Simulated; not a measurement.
Write a Python script for the program through its Python package that makes a rigid torsion scan of C2H5BO2, SMILES C=COBO. Level of theory (for the species named): PBE, 6-31G* basis, multiplicity 1.

```xyz
10

C     0.0337   -0.9884    1.4932
C     0.9493   -0.6994    0.5947
O     0.7504    0.0655   -0.5868
B    -0.4281    0.6140   -1.1153
O    -0.4873    1.3974   -2.3494
H     0.2035   -1.5225    2.3575
H    -0.9907   -0.5585    1.3732
H     1.9766   -1.0821    0.7861
H    -1.5346    0.3833   -0.5576
H    -0.3898    2.3396   -1.9925
```

The script, `torsion.py`:
```python
import logging
import sys

import dft as az
from ase import Atoms

logging.basicConfig(stream=sys.stdout, format='%(levelname)s %(message)s')
log = logging.getLogger('c2h5bo2')
log.setLevel(logging.INFO)

BASIS_SET = '6-31G*'
FUNCTIONAL = 'PBE'
FORCE_TOL = 0.02

atoms = Atoms(['C', 'C', 'O', 'B', 'O', 'H', 'H', 'H', 'H', 'H'], positions=[
    (0.0337, -0.9884, 1.4932),
    (0.9493, -0.6994, 0.5947),
    (0.7504, 0.0655, -0.5868),
    (-0.4281, 0.614, -1.1153),
    (-0.4873, 1.3974, -2.3494),
    (0.2035, -1.5225, 2.3575),
    (-0.9907, -0.5585, 1.3732),
    (1.9766, -1.0821, 0.7861),
    (-1.5346, 0.3833, -0.5576),
    (-0.3898, 2.3396, -1.9925),
])

first = az.Crystal.molecule_from_ase(atoms).calculation()
first = first.basis(gaussian=BASIS_SET)
first = first.functional(FUNCTIONAL)
first = first.scf(lower_state_search='light')
first = first.relax(force_tolerance=FORCE_TOL, max_steps=80)
atoms.positions = first.run(threads=1, backend='cpu').report['positions_ang']

start = atoms.get_dihedral(3, 2, 1, 0)
energies = {}
for turn in range(0, 360, 30):
    turned = atoms.copy()
    turned.set_dihedral(3, 2, 1, 0, start + turn, indices=[0, 1, 5, 6, 7])
    job = (
        az.Crystal.molecule_from_ase(turned).calculation()
        .basis(gaussian=BASIS_SET)
        .functional(FUNCTIONAL)
        .scf(lower_state_search='light')
    )
    energies[round((start + turn) % 360)] = job.run(threads=1, backend='cpu').report['free_energy_ev']
floor = min(energies.values())
log.info('dihedral B3-O2-C1-C0 (deg)   E - E(min) (kcal/mol)')
for angle, e in sorted(energies.items()):
    log.info(f'{angle:8d} {23.060548 * (e - floor):14.3f}  ' + '#' * int(30 * (e - floor) / max(max(energies.values()) - floor, 1e-9)))
```

```console
$ python torsion.py
INFO dihedral B3-O2-C1-C0 (deg)   E - E(min) (kcal/mol)
INFO       19          2.088  ##########################
INFO       49          1.247  ###############
INFO       79          1.994  #########################
INFO      109          2.366  ##############################
INFO      139          1.335  ################
INFO      169          0.000
INFO      199          0.154  #
INFO      229          1.582  ####################
INFO      259          2.291  #############################
INFO      289          1.338  ################
INFO      319          0.366  ####
INFO      349          1.726  #####################
```

Notes:
- The settings weren't tested for convergence.
- The scan is rigid and the energies are electronic, in a modest basis. With rigid groups the curve can differ much from the relaxed path, the start wasn't checked as a minimum of this torsion, and equivalent turns needn't return to the same energy.
- It ran for 63 s on 1 thread of Arm Neoverse V1 (shared host), peak memory 0.2 GiB.
